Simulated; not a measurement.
# AlClH3NO: molecular dynamics

The plan is to follow the molecule's vibrations and see whether its bonds hold. The start is relaxed first. Runs: 250 steps of 1 fs at constant energy (fourth-order Milne integrator), with velocities drawn for 300 K; 250 steps of 0.25 fs under a Langevin thermostat at 700 K.

Method: RHF/def2-SVP.

**1. Starting point**

Bond lengths: Al1–O2 1.780 Å, O2–H3 1.010 Å, Al1–Cl4 2.230 Å, Al1–N5 1.920 Å, N5–H6 1.060 Å, N5–H7 1.060 Å. Angles: Al1–O2–H3 109.5°, O2–Al1–Cl4 120.0°, O2–Al1–N5 120.0°, Cl4–Al1–N5 120.0°, Al1–N5–H6 120.0°, Al1–N5–H7 120.0°, H6–N5–H7 120.0°.

As a file:

```xyz
7

Al    0.0000    0.0000    0.0000
O     0.0000    0.0000    1.7800
H    -0.9095   -0.2814    2.1171
Cl    1.9312    0.0000   -1.1150
N    -1.6627    0.0000   -0.9600
H    -2.3316   -0.8164   -0.8614
H    -1.9118    0.8164   -1.5886
```

**2. Relaxing the start**

input.yaml reads:

```yaml
crystal:
  periodic: [false, false, false]
  atoms:
    - { symbol: Al, position_ang: [0.0, 0.0, 0.0] }
    - { symbol: O, position_ang: [0.0, 0.0, 1.78] }
    - { symbol: H, position_ang: [-0.9095, -0.2814, 2.1171] }
    - { symbol: Cl, position_ang: [1.9312, 0.0, -1.115] }
    - { symbol: "N", position_ang: [-1.6627, 0.0, -0.96] }
    - { symbol: H, position_ang: [-2.3316, -0.8164, -0.8614] }
    - { symbol: H, position_ang: [-1.9118, 0.8164, -1.5886] }
basis:
  gaussian: { orbitals: def2-SVP }
hamiltonian:
  xc: hf
relax:
  f_tol: 0.02
  max_steps: 40
```

Run with:

```bash
$ dft run input.yaml --threads 1 --pin off --max-ram 2048MiB --backend cpu --events-out ev --progress --plain --runs-dir out
```

The program printed, shortened:

```text
Warning: RAYON_NUM_THREADS=1 ignored (pool sized by the plan → 1); use --threads N
[...]
Functional definition: HF
[...]
800 factors; integrals over basis functions are off by at most 4.6e-4 eV
[...]
mean field -22647.66156990 eV, -832.2862115575 hartree, gradient 7.0e-5 eV, S^2 0.000000; 0 other end points of the search recorded, 0 dependent functions left out
[...]
reference -22647.66156990 eV, -832.2862115575 hartree; 24, 24 occupied and 55, 55 virtual orbitals, 800 factors
relax step   1: F+E_penalty+E_count = -22647.66156990 eV  Δ(F+E_penalty+E_count) = +0.000e0 eV  max|allowed force component| = 2.840e0 eV/Å  Δτ_max = 0.0000 Å  (38 SCF iters, accepted)
[...]
relax step   3: F+E_penalty+E_count = -22648.56074683 eV  Δ(F+E_penalty+E_count) = -1.922e-1 eV  max|allowed force component| = 2.331e0 eV/Å  Δτ_max = 0.1932 Å  (31 SCF iters, accepted)
[...]
relax step   5: F+E_penalty+E_count = -22648.78452943 eV  Δ(F+E_penalty+E_count) = -1.000e-1 eV  max|allowed force component| = 3.717e-1 eV/Å  Δτ_max = 0.1999 Å  (31 SCF iters, accepted)
[...]
relax step   7: F+E_penalty+E_count = -22648.82532757 eV  Δ(F+E_penalty+E_count) = -7.894e-3 eV  max|allowed force component| = 2.131e-1 eV/Å  Δτ_max = 0.1276 Å  (32 SCF iters, accepted)
[...]
relax step   9: F+E_penalty+E_count = -22648.83069935 eV  Δ(F+E_penalty+E_count) = -3.042e-3 eV  max|allowed force component| = 3.618e-2 eV/Å  Δτ_max = 0.0270 Å  (34 SCF iters, accepted)
[...]
relax step  10: F+E_penalty+E_count = -22648.83076217 eV  Δ(F+E_penalty+E_count) = -6.282e-5 eV  max|allowed force component| = 2.189e-2 eV/Å  Δτ_max = 0.0068 Å  (25 SCF iters, accepted)
[...]
relax step  11: F+E_penalty+E_count = -22648.83079572 eV  Δ(F+E_penalty+E_count) = -3.355e-5 eV  max|allowed force component| = 9.729e-3 eV/Å  Δτ_max = 0.0038 Å  (24 SCF iters, accepted)
800 factors; integrals over basis functions are off by at most 3.5e-4 eV
mean field -22648.83079572 eV, -832.3291798138 hartree, gradient 2.2e-5 eV, S^2 0.000000; 1 other end points of the search recorded, 0 dependent functions left out
[...]
reference -22648.83079572 eV, -832.3291798138 hartree; 24, 24 occupied and 55, 55 virtual orbitals, 800 factors
Total energy: -22648.83079572 eV, -832.3291798138 hartree
Atom 0 at    -0.115784     0.008309    -0.019948 Å, force     0.001849     0.000399     0.000097 eV/Å
Atom 1 at    -0.068256    -0.239320     1.635753 Å, force     0.000954     0.000955     0.000079 eV/Å
Atom 2 at    -0.689005    -0.404988     2.319934 Å, force    -0.001283    -0.000959     0.001624 eV/Å
Atom 3 at     1.712008     0.344154    -0.998004 Å, force    -0.002463    -0.000712     0.000383 eV/Å
Atom 4 at    -1.589140     0.003620    -0.975127 Å, force     0.009729     0.000509     0.000631 eV/Å
Atom 5 at    -2.515537    -0.144019    -0.624915 Å, force    -0.007844    -0.001839     0.005351 eV/Å
Atom 6 at    -1.618685     0.150845    -1.965592 Å, force    -0.000943     0.001647    -0.008165 eV/Å
Dipole moment:    -0.742036    -0.091086     0.104201 e Å
```

Wall time 16 s (1 thread of Arm Neoverse V2, shared host); peak memory 0.14 GiB.

Step by step:

| step | energy from step 1 (eV) | largest force component (eV/Å) |
| --- | --- | --- |
| 1 | 0.0000 | 2.8396 |
| 2 | -0.7070 | 3.0720 |
| 3 | -0.8992 | 2.3315 |
| 4 | -1.0229 | 1.4300 |
| 5 | -1.1230 | 0.3717 |
| 6 | -1.1559 | 0.2465 |
| 7 | -1.1638 | 0.2131 |
| 8 | -1.1661 | 0.2820 |
| 9 | -1.1691 | 0.0362 |
| 10 | -1.1692 | 0.0219 |
| 11 | -1.1692 | 0.0097 |

Step 1 is the start.

After: Bond lengths: Al1–O2 1.675 Å, O2–H3 0.939 Å, Al1–Cl4 2.100 Å, Al1–N5 1.756 Å, N5–H6 1.001 Å, N5–H7 1.002 Å. Angles: Al1–O2–H3 136.7°, O2–Al1–Cl4 117.3°, O2–Al1–N5 124.1°, Cl4–Al1–N5 118.5°, Al1–N5–H6 125.9°, Al1–N5–H7 124.2°, H6–N5–H7 109.9°.

**3. Run 1**

250 steps of 1 fs at constant energy (fourth-order milne integrator), with velocities drawn for 300 K, from the relaxed start. H is given a mass of 2.014 u.

input.yaml reads:

```yaml
crystal:
  periodic: [false, false, false]
  atoms:
    - { symbol: Al, position_ang: [-0.115784, 0.008309, -0.019948] }
    - { symbol: O, position_ang: [-0.068256, -0.23932, 1.635753] }
    - { symbol: H, position_ang: [-0.689005, -0.404988, 2.319934] }
    - { symbol: Cl, position_ang: [1.712008, 0.344154, -0.998004] }
    - { symbol: "N", position_ang: [-1.58914, 0.00362, -0.975127] }
    - { symbol: H, position_ang: [-2.515537, -0.144019, -0.624915] }
    - { symbol: H, position_ang: [-1.618685, 0.150845, -1.965592] }
basis:
  gaussian: { orbitals: def2-SVP }
hamiltonian:
  xc: hf
md:
  timestep: 1.0
  n_steps: 250
  ensemble: nve_milne
  temperature: 300.0
  initial_velocities: maxwell_boltzmann
  seed: 394077
  masses: [{ species: H, mass: 2.014 }]
```

Run with:

```bash
$ dft run input.yaml --threads 1 --pin off --max-ram 2048MiB --backend cpu --events-out ev --progress --plain --runs-dir out
```

The program printed, shortened:

```text
Warning: RAYON_NUM_THREADS=1 ignored (pool sized by the plan → 1); use --threads N
[...]
[... 1 set-up line as earlier in the session ...]
[...]
798 factors; integrals over basis functions are off by at most 5.2e-4 eV
[...]
mean field -22648.83081357 eV, -832.3291804699 hartree, gradient 6.2e-5 eV, S^2 0.000000; 0 other end points of the search recorded, 0 dependent functions left out
[...]
reference -22648.83081357 eV, -832.3291804699 hartree; 24, 24 occupied and 55, 55 virtual orbitals, 798 factors
md step     0: t =     0.00 fs  T =   300.0 K  F+E_penalty+E_count = -22648.83081357 eV  E_kin = 0.193890 eV  conserved = -22648.63692357 eV  (35 SCF iters)
[...]
md step    19: t =    19.00 fs  T =   174.7 K  F+E_penalty+E_count = -22648.74991368 eV  E_kin = 0.112909 eV  conserved = -22648.63700456 eV  (27 SCF iters)
[...]
md step    38: t =    38.00 fs  T =   136.2 K  F+E_penalty+E_count = -22648.72502638 eV  E_kin = 0.088030 eV  conserved = -22648.63699608 eV  (26 SCF iters)
[...]
md step    57: t =    57.00 fs  T =   171.0 K  F+E_penalty+E_count = -22648.74744692 eV  E_kin = 0.110525 eV  conserved = -22648.63692172 eV  (26 SCF iters)
[...]
md step    74: t =    74.00 fs  T =   121.2 K  F+E_penalty+E_count = -22648.71532679 eV  E_kin = 0.078310 eV  conserved = -22648.63701715 eV  (27 SCF iters)
md step    75: t =    75.00 fs  T =   125.7 K  F+E_penalty+E_count = -22648.71814545 eV  E_kin = 0.081270 eV  conserved = -22648.63687566 eV  (26 SCF iters)
```

**4. The log goes on: dynamics from the start**

Output, continued, shortened:

```text
md step    76: t =    76.00 fs  T =   139.9 K  F+E_penalty+E_count = -22648.72736611 eV  E_kin = 0.090442 eV  conserved = -22648.63692406 eV  (26 SCF iters)
[...]
md step   100: t =   100.00 fs  T =   239.0 K  F+E_penalty+E_count = -22648.79142357 eV  E_kin = 0.154457 eV  conserved = -22648.63696698 eV  (34 SCF iters)
[...]
md step   124: t =   124.00 fs  T =   226.9 K  F+E_penalty+E_count = -22648.78362550 eV  E_kin = 0.146618 eV  conserved = -22648.63700784 eV  (33 SCF iters)
[...]
md step   148: t =   148.00 fs  T =   179.8 K  F+E_penalty+E_count = -22648.75319123 eV  E_kin = 0.116229 eV  conserved = -22648.63696208 eV  (27 SCF iters)
[...]
md step   171: t =   171.00 fs  T =   210.0 K  F+E_penalty+E_count = -22648.77271088 eV  E_kin = 0.135735 eV  conserved = -22648.63697552 eV  (34 SCF iters)
md step   172: t =   172.00 fs  T =   180.1 K  F+E_penalty+E_count = -22648.75325695 eV  E_kin = 0.116386 eV  conserved = -22648.63687099 eV  (35 SCF iters)
```

**5. The output, continued: dynamics from the start**

Output, continued, shortened:

```text
md step   173: t =   173.00 fs  T =   159.1 K  F+E_penalty+E_count = -22648.73980188 eV  E_kin = 0.102801 eV  conserved = -22648.63700070 eV  (26 SCF iters)
[...]
md step   192: t =   192.00 fs  T =   211.3 K  F+E_penalty+E_count = -22648.77345465 eV  E_kin = 0.136541 eV  conserved = -22648.63691402 eV  (34 SCF iters)
[...]
md step   211: t =   211.00 fs  T =   155.3 K  F+E_penalty+E_count = -22648.73728651 eV  E_kin = 0.100341 eV  conserved = -22648.63694569 eV  (25 SCF iters)
[...]
md step   230: t =   230.00 fs  T =   255.5 K  F+E_penalty+E_count = -22648.80203678 eV  E_kin = 0.165124 eV  conserved = -22648.63691266 eV  (26 SCF iters)
[...]
md step   249: t =   249.00 fs  T =   319.8 K  F+E_penalty+E_count = -22648.84370493 eV  E_kin = 0.206711 eV  conserved = -22648.63699407 eV  (34 SCF iters)
[...]
md step   250: t =   250.00 fs  T =   301.5 K  F+E_penalty+E_count = -22648.83175808 eV  E_kin = 0.194863 eV  conserved = -22648.63689537 eV  (35 SCF iters)
Total energy: -22648.83175808 eV, -832.3292151799 hartree
Atom 0 at    -0.140933    -0.002061    -0.003308 Å, force     0.498083     0.088472    -0.421623 eV/Å
Atom 1 at    -0.152093    -0.276119     1.620928 Å, force    -0.329928    -0.060628     0.452466 eV/Å
Atom 2 at     0.273239    -0.262065     2.453788 Å, force     0.088105     0.004824    -0.039823 eV/Å
Atom 3 at     1.688983     0.367912    -0.977169 Å, force     0.159832     0.011738    -0.034182 eV/Å
Atom 4 at    -1.541940    -0.008369    -1.037814 Å, force    -0.831080    -0.055835    -0.332937 eV/Å
Atom 5 at    -2.495982    -0.075328    -0.710719 Å, force     0.397172    -0.017276    -0.208937 eV/Å
Atom 6 at    -1.520550     0.035676    -2.049569 Å, force     0.017816     0.028706     0.585036 eV/Å
Dipole moment:    -0.370647    -0.038016     0.227544 e Å
```

It took 3.6 min on 1 thread of Arm Neoverse V2, shared host; peak memory 0.13 GiB.

**6. Frames and traces**

The trajectory, every 18 steps (energies from step 0):

| time (fs) | T (K) | potential energy change (meV/atom) | total energy change (meV/atom) |
| --- | --- | --- | --- |
| 0.0 | 300 | 0.0 | 0.00 |
| 18.0 | 181 | 11.0 | 0.01 |
| 36.0 | 119 | 16.7 | 0.00 |
| 54.0 | 143 | 14.5 | -0.01 |
| 72.0 | 112 | 17.4 | 0.02 |
| 90.0 | 134 | 15.3 | -0.01 |
| 108.0 | 290 | 0.9 | 0.00 |
| 126.0 | 228 | 6.7 | 0.00 |
| 144.0 | 249 | 4.7 | -0.01 |
| 162.0 | 183 | 10.8 | 0.00 |
| 180.0 | 217 | 7.7 | 0.00 |
| 198.0 | 146 | 14.2 | 0.00 |
| 216.0 | 59 | 22.3 | 0.00 |
| 234.0 | 189 | 10.2 | 0.00 |
| 250.0 | 302 | -0.1 | 0.00 |

time (fs), T (K) and a bar:
```
      0.0        300 ############################
     11.0        143 ##########
     22.0        154 ###########
     33.0         52 
     43.0        152 ###########
     54.0        143 ##########
     65.0        187 ###############
     76.0        140 ##########
     87.0        150 ###########
     98.0        209 ##################
    109.0        282 ##########################
    120.0        231 ####################
    130.0        162 ############
    141.0        230 ####################
    152.0        105 ######
    163.0        216 ##################
    174.0        154 ###########
    185.0        320 ##############################
    196.0        149 ###########
    207.0        218 ###################
    217.0         65 #
    228.0        253 ######################
    239.0        179 ##############
    250.0        302 ############################
```

Maxima of the velocity power spectrum (cm⁻¹, relative height; resolution about 270 cm⁻¹): 230 (100), 800 (89), 2740 (14).

[end of part 1 of 2]
